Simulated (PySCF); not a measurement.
# Ge2H6: NMR shieldings, spin-spin couplings, relativistic core levels

What do calculations give for the NMR shieldings, spin-spin couplings, relativistic core levels of Ge2H6 (`[GeH3][GeH3]`)?

Programs: PySCF 2.14.0, with routines of our own; each step states its level. All values are computed. Atoms count from 0.

## 1. The system as given

8 atoms, charge 0, multiplicity 1; geometry from: GFN2-xTB.

## 2. Relaxing the molecule at PBE0-D3(BJ)/def2-SVP

The job: settings as JSON, then the geometry in Å.

```
{"job": {"xc": "PBE0", "basis": "def2-SVP", "d3": "d3bj", "grid": 1, "maxiter": 30, "shake": 0.01, "kind": "geom"}, "charge": 0, "multiplicity": 1}
Ge    -1.153810     0.090730    -0.017140
Ge     1.172210    -0.116610     0.012430
H     -1.861240    -0.805200    -1.007020
H     -1.596940     1.496540    -0.394790
H     -1.816880    -0.179600     1.291180
H      1.622380    -1.488560     0.379040
H      1.855570     0.799000     0.996740
H      1.833850     0.184570    -1.312900
```

Run with:

```console
> OMP_NUM_THREADS=1 python heavy_run.py task.json out
```

One launch serves the whole session: the jobs run in the order shown.

What it wrote:

```text
step   0  E = -4156.54618064  max force = 0.018954
step   1  E = -4156.55212898  max force = 0.005154
step   2  E = -4156.55252201  max force = 0.000429
step   3  E = -4156.55253163  max force = 0.000183
optimisation converged
```

Wall time 13 s (1 thread of Arm Neoverse V1, shared host); peak memory 0.39 GiB.

Relaxation path:

```
step  energy from step 0 (eV)  largest force component (eV/Å)
   0                   0.0000                          0.9747
   1                  -0.1619                          0.2650
   2                  -0.1726                          0.0221
   3                  -0.1728                          0.0094
```

Close pairs (by a distance rule), those that changed most:

```
   bond  before (Å)  after (Å)  change (Å)
Ge0–Ge1       2.335      2.421      +0.085
 Ge1–H5       1.490      1.539      +0.050
 Ge0–H4       1.491      1.540      +0.048
 Ge1–H6       1.508      1.540      +0.032
 Ge0–H2       1.511      1.540      +0.029
 Ge1–H7       1.512      1.540      +0.028
 Ge0–H3       1.522      1.540      +0.018
```

The final coordinates are the input of the step that follows.

```
                         at the end point                 value
  point group (found at 0.08 Å tolerance)                   D3d
rotational constants (GHz, main isotopes)  40.104, 2.095, 2.095
                        dipole moment (D)                  0.01
```

## 3. NMR shieldings: PBE0/pcJ-2 Ge:dyall-v3z (triple-zeta basis), spin–orbit

The job: settings as JSON, then the geometry in Å.

```
{"job": {"kind": "hnmr", "xc": "PBE0", "basis": {"default": "pcJ-2", "Ge": "dyall-v3z"}, "rel": "so"}, "charge": 0, "multiplicity": 1}
Ge    -1.172451     0.139011     0.000446
Ge     1.233063    -0.123678     0.058562
H     -1.794610    -0.819144    -1.031819
H     -1.534416     1.583979    -0.390408
H     -1.783430    -0.162566     1.381069
H      1.616013    -1.564175     0.443383
H      1.848483     0.839504     1.090414
H      1.833503     0.190515    -1.324340
```

Method: PBE0/pcJ-2 Ge:dyall-v3z GIAO NMR shielding, X2C with spin-orbit coupling, screened-nuclear two-electron part, Gaussian nuclei, gas phase.

What it wrote:

```text
spin-free SCF
coarse grid: 29664 points
cycle   1  E = -4200.7964201076  dE = -2.705e-01  |g| = 5.536e-01  |ddm| = 1.637e+00
cycle   2  E = -4200.7871221122  dE =  9.298e-03  |g| = 7.013e-01  |ddm| = 2.095e-01
cycle   3  E = -4200.8100822439  dE = -2.296e-02  |g| = 3.696e-02  |ddm| = 1.152e-01
cycle   4  E = -4200.8101285915  dE = -4.635e-05  |g| = 5.931e-03  |ddm| = 7.843e-03
cycle   5  E = -4200.8101309851  dE = -2.394e-06  |g| = 4.129e-04  |ddm| = 1.857e-03
final grid: 58312 points
cycle   6  E = -4200.8100184548  dE = -7.500e-07  |g| = 4.857e-03  |ddm| = 1.128e-03
cycle   7  E = -4200.8100184331  dE =  2.174e-08  |g| = 9.624e-04  |ddm| = 5.391e-04
cycle   8  E = -4200.8100184060  dE =  2.704e-08  |g| = 1.289e-03  |ddm| = 5.432e-04
cycle   9  E = -4200.8100184975  dE = -9.141e-08  |g| = 4.433e-05  |ddm| = 2.409e-04
cycle  10  E = -4200.8100184981  dE = -6.121e-10  |g| = 1.475e-06  |ddm| = 3.646e-05
converged SCF energy = -4200.8100184981
two-component SCF
cycle   1  E = -4200.7340108143  dE = -4.201e+03  |FDS-SDF| = 2.639e+01
cycle   2  E = -4200.8976872605  dE = -1.637e-01  |FDS-SDF| = 1.011e-01
cycle   3  E = -4200.8977996866  dE = -1.124e-04  |FDS-SDF| = 3.572e-03
cycle   4  E = -4200.8978009714  dE = -1.285e-06  |FDS-SDF| = 2.080e-03
cycle   5  E = -4200.8978011617  dE = -1.903e-07  |FDS-SDF| = 6.966e-04
cycle   6  E = -4200.8978011975  dE = -3.583e-08  |FDS-SDF| = 4.699e-05
cycle   7  E = -4200.8978011982  dE = -6.385e-10  |FDS-SDF| = 1.298e-05
converged, E = -4200.8978011982

Field gradients (au) and densities at the nuclei (bohr^-3)
atom        Vxx        Vyy        Vzz        centre      nuclear mean
  0 Ge    -0.1304    -0.1326     0.2630      31523.950      31162.402
  1 Ge    -0.1301    -0.1323     0.2624      31523.950      31162.402
  2 H     -0.0629    -0.0643     0.1272          0.411          0.411
  3 H     -0.0628    -0.0643     0.1270          0.411          0.411
  4 H     -0.0629    -0.0644     0.1272          0.411          0.411
  5 H     -0.0629    -0.0644     0.1273          0.411          0.411
  6 H     -0.0628    -0.0643     0.1271          0.411          0.411
  7 H     -0.0628    -0.0642     0.1270          0.411          0.411
without picture change
  0 Ge                           0.2742                     53784.670
  1 Ge                           0.2735                     53784.671

Core orbital energies (eV)
atom   shell        mean    spread
  0 Ge 1s       -11006.005   0.000
  0 Ge 2s        -1390.836   0.000
  0 Ge 3s         -176.257   0.000
  0 Ge 4s          -16.227   0.000
  0 Ge 2p1/2     -1235.553   0.000
  0 Ge 2p3/2     -1203.748   0.007
  0 Ge 3p1/2      -124.652   0.000
  0 Ge 3p3/2      -120.301   0.013
  0 Ge 3d3/2       -32.863   0.003
  0 Ge 3d5/2       -32.275   0.049
  1 Ge 1s       -11006.005   0.000
  1 Ge 2s        -1390.835   0.000
  1 Ge 3s         -176.256   0.000
  1 Ge 4s          -16.226   0.000
  1 Ge 2p1/2     -1235.552   0.000
  1 Ge 2p3/2     -1203.748   0.007
  1 Ge 3p1/2      -124.651   0.000
  1 Ge 3p3/2      -120.300   0.013
  1 Ge 3d3/2       -32.863   0.003
  1 Ge 3d5/2       -32.274   0.049

Shielding tensors (ppm)
atom      isotropic    diamagn.    paramagn.     s11        s22        s33       span
  0 Ge     1859.86     2646.12     -786.26    1855.72    1857.64    1866.23      10.50
  1 Ge     1859.89     2646.09     -786.20    1855.46    1857.81    1866.39      10.93
  2 H        27.73       27.91       -0.18      21.88      22.54      38.76      16.88
  3 H        27.73       27.90       -0.17      21.87      22.57      38.74      16.87
  4 H        27.73       27.88       -0.15      21.88      22.54      38.77      16.88
  5 H        27.73       27.87       -0.14      21.89      22.52      38.78      16.89
  6 H        27.73       27.86       -0.13      21.87      22.56      38.75      16.88
  7 H        27.73       27.89       -0.16      21.87      22.56      38.75      16.88
```

Wall time 4.8 min (1 thread of Arm Neoverse V1, shared host); peak memory 2 GiB.

Key values:

```
                       quantity       value
energy from spin-orbit coupling  -0.0878 Eh
```

## 4. Spin-spin couplings: PBE0/pcJ-2 Ge:dyall-v3z (triple-zeta basis), spin–orbit

Settings changed since step 3:

```diff
@@ -1,2 +1,2 @@
-{"job": {"kind": "hnmr", "xc": "PBE0", "basis": {"default": "pcJ-2", "Ge": "dyall-v3z"}, "rel": "so"}, "charge": 0, "multiplicity": 1}
+{"job": {"kind": "hj", "xc": "PBE0", "basis": {"default": "pcJ-2", "Ge": "dyall-v3z"}, "rel": "so", "atoms": [0]}, "charge": 0, "multiplicity": 1}
 Ge    -1.172451     0.139011     0.000446
```

With the program's defaults for keys left out, this is: PBE0/pcJ-2 Ge:dyall-v3z indirect spin-spin coupling, X2C with spin-orbit coupling, screened-nuclear two-electron part, Gaussian nuclei, gas phase.

What it wrote:

```text
spin-free SCF
coarse grid: 29664 points
cycle   1  E = -4200.7964201076  dE = -2.705e-01  |g| = 5.536e-01  |ddm| = 1.637e+00
cycle   2  E = -4200.7871221122  dE =  9.298e-03  |g| = 7.013e-01  |ddm| = 2.095e-01
cycle   3  E = -4200.8100822439  dE = -2.296e-02  |g| = 3.696e-02  |ddm| = 1.152e-01
cycle   4  E = -4200.8101285915  dE = -4.635e-05  |g| = 5.931e-03  |ddm| = 7.843e-03
cycle   5  E = -4200.8101309851  dE = -2.394e-06  |g| = 4.129e-04  |ddm| = 1.857e-03
final grid: 58312 points
cycle   6  E = -4200.8100184548  dE = -7.500e-07  |g| = 4.857e-03  |ddm| = 1.128e-03
cycle   7  E = -4200.8100184331  dE =  2.174e-08  |g| = 9.624e-04  |ddm| = 5.391e-04
cycle   8  E = -4200.8100184060  dE =  2.704e-08  |g| = 1.289e-03  |ddm| = 5.432e-04
cycle   9  E = -4200.8100184975  dE = -9.141e-08  |g| = 4.433e-05  |ddm| = 2.409e-04
cycle  10  E = -4200.8100184981  dE = -6.121e-10  |g| = 1.475e-06  |ddm| = 3.646e-05
converged SCF energy = -4200.8100184981
two-component SCF
cycle   1  E = -4200.7340108143  dE = -4.201e+03  |FDS-SDF| = 2.639e+01
cycle   2  E = -4200.8976872605  dE = -1.637e-01  |FDS-SDF| = 1.011e-01
cycle   3  E = -4200.8977996866  dE = -1.124e-04  |FDS-SDF| = 3.572e-03
cycle   4  E = -4200.8978009714  dE = -1.285e-06  |FDS-SDF| = 2.080e-03
cycle   5  E = -4200.8978011617  dE = -1.903e-07  |FDS-SDF| = 6.966e-04
cycle   6  E = -4200.8978011975  dE = -3.583e-08  |FDS-SDF| = 4.699e-05
cycle   7  E = -4200.8978011982  dE = -6.385e-10  |FDS-SDF| = 1.298e-05
converged, E = -4200.8978011982

Indirect spin-spin couplings
  i        j     bonds      J/Hz   K/1e19 T2/J   anisotropy/Hz
  0  73Ge   1  73Ge   1        9.19      624.98        20.9
  0  73Ge   2   1H    1      -90.51      215.35       -18.7
  0  73Ge   3   1H    1      -90.14      214.48       -18.8
  0  73Ge   4   1H    1      -90.53      215.39       -18.7
  0  73Ge   5   1H    2       -4.38       10.42        -1.7
  0  73Ge   6   1H    2       -4.39       10.44        -1.7
  0  73Ge   7   1H    2       -4.39       10.44        -1.7
```

Run time: 3.8 min. Hardware: 1 thread of Arm Neoverse V1, shared host; peak memory 1.6 GiB.

From this job:

```
                       quantity       value
energy from spin-orbit coupling  -0.0878 Eh
```

## 5. Relativistic core levels: PBE0/pcJ-2 Ge:dyall-v3z (triple-zeta basis), spin–orbit

Settings changed since step 4:

```diff
@@ -1,2 +1,2 @@
-{"job": {"kind": "hj", "xc": "PBE0", "basis": {"default": "pcJ-2", "Ge": "dyall-v3z"}, "rel": "so", "atoms": [0]}, "charge": 0, "multiplicity": 1}
+{"job": {"kind": "hxps", "xc": "PBE0", "basis": {"default": "pcJ-2", "Ge": "dyall-v3z"}, "rel": "so", "holes": [[0, "2p"]]}, "charge": 0, "multiplicity": 1}
 Ge    -1.172451     0.139011     0.000446
```

Method: PBE0/pcJ-2 Ge:dyall-v3z core ionisation, delta-SCF with one localised hole, X2C with spin-orbit coupling, screened-nuclear two-electron part, Gaussian nuclei, gas phase.

What it wrote:

```text
spin-free SCF
coarse grid: 29664 points
cycle   1  E = -4200.7964201076  dE = -2.705e-01  |g| = 5.536e-01  |ddm| = 1.637e+00
cycle   2  E = -4200.7871221122  dE =  9.298e-03  |g| = 7.013e-01  |ddm| = 2.095e-01
cycle   3  E = -4200.8100822439  dE = -2.296e-02  |g| = 3.696e-02  |ddm| = 1.152e-01
cycle   4  E = -4200.8101285915  dE = -4.635e-05  |g| = 5.931e-03  |ddm| = 7.843e-03
cycle   5  E = -4200.8101309851  dE = -2.394e-06  |g| = 4.129e-04  |ddm| = 1.857e-03
final grid: 58312 points
cycle   6  E = -4200.8100184548  dE = -7.500e-07  |g| = 4.857e-03  |ddm| = 1.128e-03
cycle   7  E = -4200.8100184331  dE =  2.174e-08  |g| = 9.624e-04  |ddm| = 5.391e-04
cycle   8  E = -4200.8100184060  dE =  2.704e-08  |g| = 1.289e-03  |ddm| = 5.432e-04
cycle   9  E = -4200.8100184975  dE = -9.141e-08  |g| = 4.433e-05  |ddm| = 2.409e-04
cycle  10  E = -4200.8100184981  dE = -6.121e-10  |g| = 1.475e-06  |ddm| = 3.646e-05
converged SCF energy = -4200.8100184981
two-component SCF
cycle   1  E = -4200.7340108143  dE = -4.201e+03  |FDS-SDF| = 2.639e+01
cycle   2  E = -4200.8976872605  dE = -1.637e-01  |FDS-SDF| = 1.011e-01
cycle   3  E = -4200.8977996866  dE = -1.124e-04  |FDS-SDF| = 3.572e-03
cycle   4  E = -4200.8978009714  dE = -1.285e-06  |FDS-SDF| = 2.080e-03
cycle   5  E = -4200.8978011617  dE = -1.903e-07  |FDS-SDF| = 6.966e-04
cycle   6  E = -4200.8978011975  dE = -3.583e-08  |FDS-SDF| = 4.699e-05
cycle   7  E = -4200.8978011982  dE = -6.385e-10  |FDS-SDF| = 1.298e-05
converged, E = -4200.8978011982

Field gradients (au) and densities at the nuclei (bohr^-3)
atom        Vxx        Vyy        Vzz        centre      nuclear mean
  0 Ge    -0.1304    -0.1326     0.2630      31523.950      31162.402
  1 Ge    -0.1301    -0.1323     0.2624      31523.950      31162.402
  2 H     -0.0629    -0.0643     0.1272          0.411          0.411
  3 H     -0.0628    -0.0643     0.1270          0.411          0.411
  4 H     -0.0629    -0.0644     0.1272          0.411          0.411
  5 H     -0.0629    -0.0644     0.1273          0.411          0.411
  6 H     -0.0628    -0.0643     0.1271          0.411          0.411
  7 H     -0.0628    -0.0642     0.1270          0.411          0.411
without picture change
  0 Ge                           0.2742                     53784.670
  1 Ge                           0.2735                     53784.671

Core orbital energies (eV)
atom   shell        mean    spread
  0 Ge 1s       -11006.005   0.000
  0 Ge 2s        -1390.836   0.000
  0 Ge 3s         -176.257   0.000
  0 Ge 4s          -16.227   0.000
  0 Ge 2p1/2     -1235.553   0.000
  0 Ge 2p3/2     -1203.748   0.007
  0 Ge 3p1/2      -124.652   0.000
  0 Ge 3p3/2      -120.301   0.013
  0 Ge 3d3/2       -32.863   0.003
  0 Ge 3d5/2       -32.275   0.049
  1 Ge 1s       -11006.005   0.000
  1 Ge 2s        -1390.835   0.000
  1 Ge 3s         -176.256   0.000
  1 Ge 4s          -16.226   0.000
  1 Ge 2p1/2     -1235.552   0.000
  1 Ge 2p3/2     -1203.748   0.007
  1 Ge 3p1/2      -124.651   0.000
  1 Ge 3p3/2      -120.300   0.013
  1 Ge 3d3/2       -32.863   0.003
  1 Ge 3d5/2       -32.274   0.049

hole in 2p3/2 of atom 0
cycle   1  E = -4154.9321642341  dE = -4.155e+03  |FDS-SDF| = 6.566e+00
cycle   2  E = -4154.7903438862  dE =  1.418e-01  |FDS-SDF| = 5.685e+00
cycle   3  E = -4156.0299794589  dE = -1.240e+00  |FDS-SDF| = 6.378e-01
cycle   4  E = -4156.0502879419  dE = -2.031e-02  |FDS-SDF| = 8.212e-02
cycle   5  E = -4156.0506748058  dE = -3.869e-04  |FDS-SDF| = 4.086e-02
cycle   6  E = -4156.0507487613  dE = -7.396e-05  |FDS-SDF| = 2.849e-03
cycle   7  E = -4156.0507502855  dE = -1.524e-06  |FDS-SDF| = 8.631e-04
cycle   8  E = -4156.0507505142  dE = -2.286e-07  |FDS-SDF| = 1.595e-04
cycle   9  E = -4156.0507505217  dE = -7.548e-09  |FDS-SDF| = 5.168e-05
converged, E = -4156.0507505217

Core binding energies (eV)
atom   line    delta-SCF   -orbital   splitting
  0 Ge 2p3/2    1220.349    1203.75    31.804
```

Run time: 2.8 min. Hardware: 1 thread of Arm Neoverse V1, shared host; peak memory 1.8 GiB.

In short:

```
                       quantity       value
energy from spin-orbit coupling  -0.0878 Eh
```

## 6. What came out

| quantity | value |
| --- | --- |
| point group | D3d |
| rotational constants (main isotopes) | 40.10, 2.09, 2.09 GHz |
| energy from spin-orbit coupling (step 3, PBE0/pcJ-2 Ge:dyall-v3z (triple-zeta basis), spin–orbit) | -0.0878 Eh |
| shieldings (step 3, PBE0/pcJ-2 Ge:dyall-v3z (triple-zeta basis), spin–orbit) | Ge0 1859.9, Ge1 1859.9 ppm |
| energy from spin-orbit coupling (step 4, PBE0/pcJ-2 Ge:dyall-v3z (triple-zeta basis), spin–orbit) | -0.0878 Eh |
| largest reduced coupling (step 4, PBE0/pcJ-2 Ge:dyall-v3z (triple-zeta basis), spin–orbit) | Ge0–Ge1: J = 9.2 Hz, K = 625·10¹⁹ T²/J |
| Ge0 2p3/2 binding energy (step 5, PBE0/pcJ-2 Ge:dyall-v3z (triple-zeta basis), spin–orbit) | 1220.3 eV, 2p1/2 1252.2 eV |
| energy from spin-orbit coupling (step 5, PBE0/pcJ-2 Ge:dyall-v3z (triple-zeta basis), spin–orbit) | -0.0878 Eh |

**Reading.** Relaxing lowered the energy by 0.173 eV in 3 steps; the close pair that moved most is Ge0–Ge1, from 2.335 to 2.421 Å. No frequency check was run at this level, so the end point may be a saddle.
